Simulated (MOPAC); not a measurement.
# MNDO run of C2H7AlO (SMILES C[CH2][AlH][OH])

Aim: the adiabatic ionisation energy of C2H7AlO at MNDO, from 2 runs. 

The calculation is run with MOPAC 23.2.5.

6 further runs of the same task are left out: 6 set aside as unsound or not needed.

### 1 The structure to begin with

C2H7AlO has 11 atoms, charge 0, and is taken as a singlet. SMILES: `C[CH2][AlH][OH]`. All atoms were displaced at random from a relaxed shape. The run starts from this shape.

Bond lengths: C1–C2 1.527 Å, C2–Al3 1.955 Å, Al3–O4 1.716 Å, C1–H5 1.096 Å, C1–H6 1.116 Å, C1–H7 1.097 Å, C2–H8 1.060 Å, C2–H9 1.113 Å, Al3–H10 1.584 Å, O4–H11 0.955 Å. Some angles: C1–C2–Al3 115.4°, C2–Al3–O4 121.9°, C1–C2–H8 110.9°, C1–C2–H9 109.4°, Al3–C2–H8 108.5°, Al3–C2–H9 106.6°, C2–C1–H5 112.3°, C2–C1–H6 112.1°, C2–C1–H7 113.2°, C2–Al3–H10 123.8°.

### 2 A structure relaxation at MNDO

The input, run.mop:

```
MNDO MULLIK CYCLES=300 GRADIENTS DISP CHARGE=0 GNORM=0.02 THREADS=1 AUX(PRECISION=6)
C2H7AlO optimise

C     -1.102702 1     0.821823 1     0.105900 1
C      0.167206 1     0.371132 1     0.824192 1
Al     1.250599 1    -0.945142 1    -0.133624 1
O      0.749138 1    -1.612444 1    -1.632596 1
H     -1.799810 1    -0.005973 1    -0.065122 1
H     -1.677584 1     1.572938 1     0.699115 1
H     -0.906918 1     1.271869 1    -0.874808 1
H     -0.057983 1    -0.013629 1     1.786269 1
H      0.823501 1     1.252030 1     1.004165 1
H      2.617468 1    -1.529457 1     0.414579 1
H     -0.038656 1    -1.303895 1    -2.074649 1
```

Run with:

```console
$ mopac run.mop
```

run.out:

```text
MOPAC v23.2.5
MNDO CALCULATION RESULTS
[...]
 *  GNORM      - EXIT WHEN GRADIENT NORM DROPS BELOW 0.020
[...]
           Empirical Formula: C2 H7 O Al  =    11 atoms
      MOLECULAR POINT GROUP   :   Cs
[...]
 CYCLE:     1 TIME:   0.008 TIME LEFT:  2.00D  GRAD.:   112.126 HEAT: -79.97140
[...]
 CYCLE:    49 TIME:   0.008 TIME LEFT:  2.00D  GRAD.:     0.018 HEAT: -91.01382
[...]
     SCF FIELD WAS ACHIEVED
[...]
                              SUM =        -91.01382 KCAL/MOL = FINAL HEAT OF FORMATION
          TOTAL ENERGY            =       -727.31067 EV
          ELECTRONIC ENERGY       =      -2109.69058 EV
          CORE-CORE REPULSION     =       1382.37991 EV
          COSMO AREA              =        118.89 SQUARE ANGSTROMS
          COSMO VOLUME            =        108.65 CUBIC ANGSTROMS
          GRADIENT NORM           =          0.01785          =       0.00538 PER ATOM
          IONIZATION POTENTIAL    =         10.481073 EV
          HOMO LUMO ENERGIES (EV) =        -10.481  0.733
          NO. OF FILLED LEVELS    =         12
          MOLECULAR WEIGHT        =         74.0582         POINT GROUP:  Cs
[...]
                             CARTESIAN COORDINATES
   1    C       -1.103558066     0.834276110     0.124920017
   2    C        0.188129635     0.323040630     0.744855768
   3   Al        1.214883050    -0.930384813    -0.133404741
   4    O        0.791124866    -1.595669539    -1.587209880
   5    H       -1.836576869     0.015948770    -0.034282716
   6    H       -1.592043528     1.586793303     0.779895551
   7    H       -0.925271009     1.322359395    -0.856089650
   8    H       -0.044890224    -0.109678238     1.745863248
   9    H        0.856133035     1.193736582     0.942385422
  10    H        2.428368066    -1.383940323     0.412634915
  11    H        0.022532400    -1.401496848    -2.074604018
           Empirical Formula: C2 H7 O Al  =    11 atoms
[...]
              NET ATOMIC CHARGES AND DIPOLE CONTRIBUTIONS
  ATOM NO.   TYPE          CHARGE      No. of ELECS.   s-Pop       p-Pop
    1          C           0.045357        3.9546     1.21700     2.73764
    2          C          -0.248466        4.2485     1.24991     2.99856
    3         Al           0.789125        2.2109     0.89380     1.31708
    4          O          -0.505494        6.5055     1.76471     4.74079
    5          H          -0.018831        1.0188     1.01883
    6          H          -0.011091        1.0111     1.01109
    7          H          -0.018735        1.0187     1.01873
    8          H           0.004681        0.9953     0.99532
    9          H           0.004921        0.9951     0.99508
   10          H          -0.233135        1.2331     1.23314
   11          H           0.191667        0.8083     0.80833
 DIPOLE           X         Y         Z       TOTAL
 POINT-CHG.    -0.126     0.224     0.214     0.335
 HYBRID        -0.975     0.421    -0.341     1.116
 SUM           -1.101     0.646    -0.127     1.283
[...]
 * JOB ENDED NORMALLY *
[...]
```

Run time: 0.14 s. Hardware: 1 thread of Arm Neoverse V2, shared host.

Step by step:

| step | energy from the first frame kept (eV) | largest force (eV/Å) |
| --- | --- | --- |
| 0 | 0.0000 | 2.9812 |
| 2 | -0.3343 | 1.2796 |
| 4 | -0.4214 | 1.0854 |
| 6 | -0.4530 | 0.4915 |
| 8 | -0.4664 | 0.2442 |
| 10 | -0.4717 | 0.2482 |
| 12 | -0.4738 | 0.0789 |
| 14 | -0.4750 | 0.0895 |
| 16 | -0.4764 | 0.0723 |
| 18 | -0.4777 | 0.0555 |
| 20 | -0.4784 | 0.0283 |
| 22 | -0.4786 | 0.0199 |
| 24 | -0.4788 | 0.0112 |
| 26 | -0.4788 | 0.0074 |
| 28 | -0.4788 | 0.0029 |
| 30 | -0.4788 | 0.0023 |
| 32 | -0.4788 | 0.0046 |
| 34 | -0.4788 | 0.0064 |
| 36 | -0.4788 | 0.0039 |
| 38 | -0.4788 | 0.0023 |
| 40 | -0.4788 | 0.0013 |
| 42 | -0.4788 | 0.0009 |
| 44 | -0.4788 | 0.0009 |
| 46 | -0.4788 | 0.0006 |
| 48 | -0.4788 | 0.0004 |

After the run. Bond lengths: C1–C2 1.521 Å, C2–Al3 1.843 Å, Al3–O4 1.654 Å, C1–H5 1.110 Å, C1–H6 1.111 Å, C1–H7 1.110 Å, C2–H8 1.115 Å, C2–H9 1.115 Å, Al3–H10 1.406 Å, O4–H11 0.931 Å. Some angles: C1–C2–Al3 120.5°, C2–Al3–O4 123.3°, C1–C2–H8 108.6°, C1–C2–H9 108.6°, Al3–C2–H8 106.3°, Al3–C2–H9 106.4°, C2–C1–H5 111.8°, C2–C1–H6 111.1°, C2–C1–H7 111.8°, C2–Al3–H10 121.0°.

### 3 The doublet cation: a structure relaxation at MNDO

The input, run.mop:

```
GNORM=0.05 CYCLES=300 DISP CHARGE=1 MNDO AUX(PRECISION=6) THREADS=1


C     -1.103558 1     0.834276 1     0.124920 1
C      0.188130 1     0.323041 1     0.744856 1
Al     1.214883 1    -0.930385 1    -0.133405 1
O      0.791125 1    -1.595670 1    -1.587210 1
H     -1.836577 1     0.015949 1    -0.034283 1
H     -1.592044 1     1.586793 1     0.779896 1
H     -0.925271 1     1.322359 1    -0.856090 1
H     -0.044890 1    -0.109678 1     1.745863 1
H      0.856133 1     1.193737 1     0.942385 1
H      2.428368 1    -1.383940 1     0.412635 1
H      0.022532 1    -1.401497 1    -2.074604 1
```

Run with:

```console
$ mopac run.mop
```

run.out:

```text
MOPAC v23.2.5
MNDO CALCULATION RESULTS
[...]
 *  GNORM      - EXIT WHEN GRADIENT NORM DROPS BELOW 0.050
[...]
           Empirical Formula: C2 H7 O Al  =    11 atoms
      MOLECULAR POINT GROUP   :   Cs
[...]
 CYCLE:     1 TIME:   0.000 TIME LEFT:  2.00D  GRAD.:   154.796 HEAT:  141.9193
[...]
 CYCLE:    64 TIME:   0.000 TIME LEFT:  2.00D  GRAD.:     0.038 HEAT:  118.1711
[...]
     SCF FIELD WAS ACHIEVED
[...]
                              SUM =        118.17107 KCAL/MOL = FINAL HEAT OF FORMATION
          TOTAL ENERGY            =       -718.23955 EV
          ELECTRONIC ENERGY       =      -2086.30713 EV
          CORE-CORE REPULSION     =       1368.06757 EV
          COSMO AREA              =        122.48 SQUARE ANGSTROMS
          COSMO VOLUME            =        111.84 CUBIC ANGSTROMS
          GRADIENT NORM           =          0.03773          =       0.01137 PER ATOM
          IONIZATION POTENTIAL    =         15.373357 EV
          ALPHA SOMO LUMO (EV)    =        -15.373 -5.128
          BETA  SOMO LUMO (EV)    =        -17.540 -6.838
          NO. OF ALPHA ELECTRONS  =         12
          NO. OF BETA  ELECTRONS  =         11
          MOLECULAR WEIGHT        =         74.0582         POINT GROUP:  Cs
[...]
                             CARTESIAN COORDINATES
   1    C       -1.177729998     0.909342548     0.164913560
   2    C        0.082758529     0.428641502     0.792794501
   3   Al        1.374595171    -1.093413119    -0.209803303
   4    O        0.695678442    -1.497325448    -1.540513094
   5    H       -1.912767606     0.092111229     0.016865421
   6    H       -1.646174131     1.661853788     0.841922634
   7    H       -0.999215291     1.405376424    -0.810961488
   8    H       -0.001544697    -0.266473838     1.641800966
   9    H        0.947618060     1.109003896     0.787572501
  10    H        2.430153080    -1.234007033     0.673265046
  11    H        0.263912551    -1.716140720    -2.328979058
           Empirical Formula: C2 H7 O Al  =    11 atoms
[...]
              NET ATOMIC CHARGES AND DIPOLE CONTRIBUTIONS
  ATOM NO.   TYPE          CHARGE      No. of ELECS.   s-Pop       p-Pop
    1          C          -0.005049        4.0050     1.21496     2.79009
    2          C          -0.114797        4.1148     1.28970     2.82510
    3         Al           1.208442        1.7916     0.81655     0.97501
    4          O          -0.561025        6.5610     1.67693     4.88410
    5          H           0.033216        0.9668     0.96678
    6          H           0.069285        0.9307     0.93072
    7          H           0.033331        0.9667     0.96667
    8          H           0.079285        0.9207     0.92071
    9          H           0.079717        0.9203     0.92028
   10          H          -0.131404        1.1314     1.13140
   11          H           0.308999        0.6910     0.69100
 DIPOLE           X         Y         Z       TOTAL
 POINT-CHG.     2.080    -0.866     0.857     2.410
 HYBRID        -1.067     0.103    -0.939     1.425
 SUM            1.013    -0.763    -0.082     1.271
[...]
                    (S**2)  =    0.758920
[...]
 * JOB ENDED NORMALLY *
[...]
```

Run time: 0.2 s. Hardware: 1 thread of Arm Neoverse V2, shared host.

Step by step:

| step | energy from the first frame kept (eV) | largest force (eV/Å) |
| --- | --- | --- |
| 0 | 0.0000 | 4.6041 |
| 3 | -0.4808 | 4.2379 |
| 6 | -0.8989 | 1.3752 |
| 9 | -0.9831 | 0.5867 |
| 12 | -1.0100 | 0.1505 |
| 15 | -1.0154 | 0.1588 |
| 18 | -1.0208 | 0.1168 |
| 21 | -1.0272 | 0.0744 |
| 24 | -1.0289 | 0.0439 |
| 27 | -1.0294 | 0.0405 |
| 30 | -1.0296 | 0.0094 |
| 33 | -1.0297 | 0.0210 |
| 36 | -1.0298 | 0.0053 |
| 39 | -1.0298 | 0.0037 |
| 42 | -1.0298 | 0.0028 |
| 45 | -1.0298 | 0.0035 |
| 48 | -1.0298 | 0.0025 |
| 51 | -1.0298 | 0.0201 |
| 54 | -1.0298 | 0.0045 |
| 57 | -1.0298 | 0.0023 |
| 60 | -1.0298 | 0.0034 |
| 63 | -1.0298 | 0.0007 |

After the run. Bond lengths: C1–C2 1.488 Å, C2–Al3 2.234 Å, Al3–O4 1.548 Å, C1–H5 1.109 Å, C1–H6 1.115 Å, C1–H7 1.109 Å, C2–H8 1.101 Å, C2–H9 1.100 Å, Al3–H10 1.383 Å, O4–H11 0.925 Å. Some angles: C1–C2–Al3 121.4°, C2–Al3–O4 108.1°, C1–C2–H8 117.7°, C1–C2–H9 117.6°, Al3–C2–H8 87.7°, Al3–C2–H9 88.0°, C2–C1–H5 112.3°, C2–C1–H6 108.5°, C2–C1–H7 112.3°, C2–Al3–H10 102.9°.

### 4 What came out

At MNDO:

| quantity | value |
| --- | --- |
| run 1, MNDO: total energy at the end | -26.72817 Eh |
| run 1, MNDO: dipole moment | 1.28 D |
| run 1, MNDO: HOMO energy | -10.48 eV |
| run 1, MNDO: LUMO energy | 0.73 eV |
| run 1, MNDO: HOMO–LUMO gap | 11.21 eV |
| run 1, MNDO: heat of formation | -91.0 kcal/mol |
| doublet cation: total energy at the end | -26.39482 Eh |
| doublet cation: HOMO energy (over α and β) | -15.37 eV |
| doublet cation: LUMO energy (over α and β) | -6.84 eV |
| doublet cation: heat of formation | 118.2 kcal/mol |
| doublet cation: ⟨S²⟩ | 0.759 |
| adiabatic ionisation energy (to the doublet cation, no zero-point term) | 9.071 eV |

The adiabatic ionisation energy (to the doublet cation, no zero-point term) is 9.07 eV (875 kJ/mol). The optimisation (run 1, MNDO) took 48 steps and changed the energy by -0.479 eV. The optimisation (doublet cation) took 63 steps and changed the energy by -1.030 eV.
